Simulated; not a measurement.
# Zn2CSe2O: the cost of one run

Program: an electronic-structure code. Level of theory: DFT PBE+D3(BJ), scalar-relativistic, plane waves, PAW. These are calculated values, not measurements.

3 further runs of the same task are left out: 3 set aside as unsound or not needed.

## (1) Starting point

Symmetry: F-43m, No. 216, cubic system. Conventional cell: a = 5.655 Å, b = 5.655 Å, c = 5.655 Å, α = 90.00°, β = 90.00°, γ = 90.00°. Zn (site symmetry -43m) is surrounded by 4 Se at 2.45 Å. Se (site symmetry -43m) has 4 Zn at 2.45 Å as nearest neighbours.

As a file:

```
Zn Se
1.0
     0.00000    2.82750    2.82750
     2.82750    0.00000    2.82750
     2.82750    2.82750    0.00000
Zn Se
1 1
Cartesian
  0.0000 0.0000 0.0000
  4.2412 4.2412 4.2412
```

This cell was relaxed beforehand with the same method: volume 22.61 Å³/atom, gap on the mesh 1.31 eV.

## (2) The grid

Atoms count from 1 in the order of the input.

CO (O end down) is moved over the surface cell at a fixed height above a rigid substrate; the origin of the map has the adsorbate above Se3; the height is held at 3.30 Å.

- position of O5 along the first surface vector, from above Se3: 6 values from 0.000 to 0.833, periodic
- position of O5 along the second surface vector, from above Se3: 6 values from 0.000 to 0.833, periodic

Nothing else is relaxed. Points are written as (first, second).

The two vectors of the plane (Å): (3.999, 0.000, 0.000); (-1.999, 3.463, 0.000).

## (3) Point (0/6, 0/6) of the map's two axes

A dipole layer in the vacuum cancels the field that periodic copies would set up if the slab's two faces differ.

File input.yaml:

```yaml
crystal:
  lattice:
    - [3.9986843265, 0.0, 0.0]
    - [-1.9993421632, 3.4629622084, 0.0]
    - [0.0, 0.0, 22.2791233801]
  atoms:
    - { symbol: Se, position: [0.0, 0.0, 0.1795402778] }
    - { symbol: Zn, position: [0.3333333333, 0.6666666667, 0.2161767292] }
    - { symbol: Se, position: [0.3333333333, 0.6666666667, 0.3379452257] }
    - { symbol: Zn, position: [0.6666666667, 0.3333333333, 0.304852911] }
    - { symbol: O, position: [0.3333333333, 0.6666666667, 0.4860659549] }
    - { symbol: C, position: [0.3333333333, 0.6666666667, 0.5376837848] }
basis:
  ecutwfc: 420
kpoints:
  mp_grid: { grid: [9, 9, 1] }
hamiltonian:
  xc: pbe
  pseudopotentials: { kind: paw, paw: { folder: soft_1 } }
  dispersion: d3bj
scf:
  occupations: { method: gaussian, width: 0.05 }
output:
  forces: true
  eigenvalues: true
efield:
  axis: 3
  dipole_correction: true
  ramp_width: 0.04
```

Run with:

```console
> dft run input.yaml --threads 1 --pin off --max-ram 3072MiB --backend cpu --events-out ev --progress --plain --runs-dir out
```

What time and memory should one allow on 1 thread of Intel Xeon Platinum 8488C (Sapphire Rapids), shared host?

About 14 s, with a peak of 0.56 GiB.
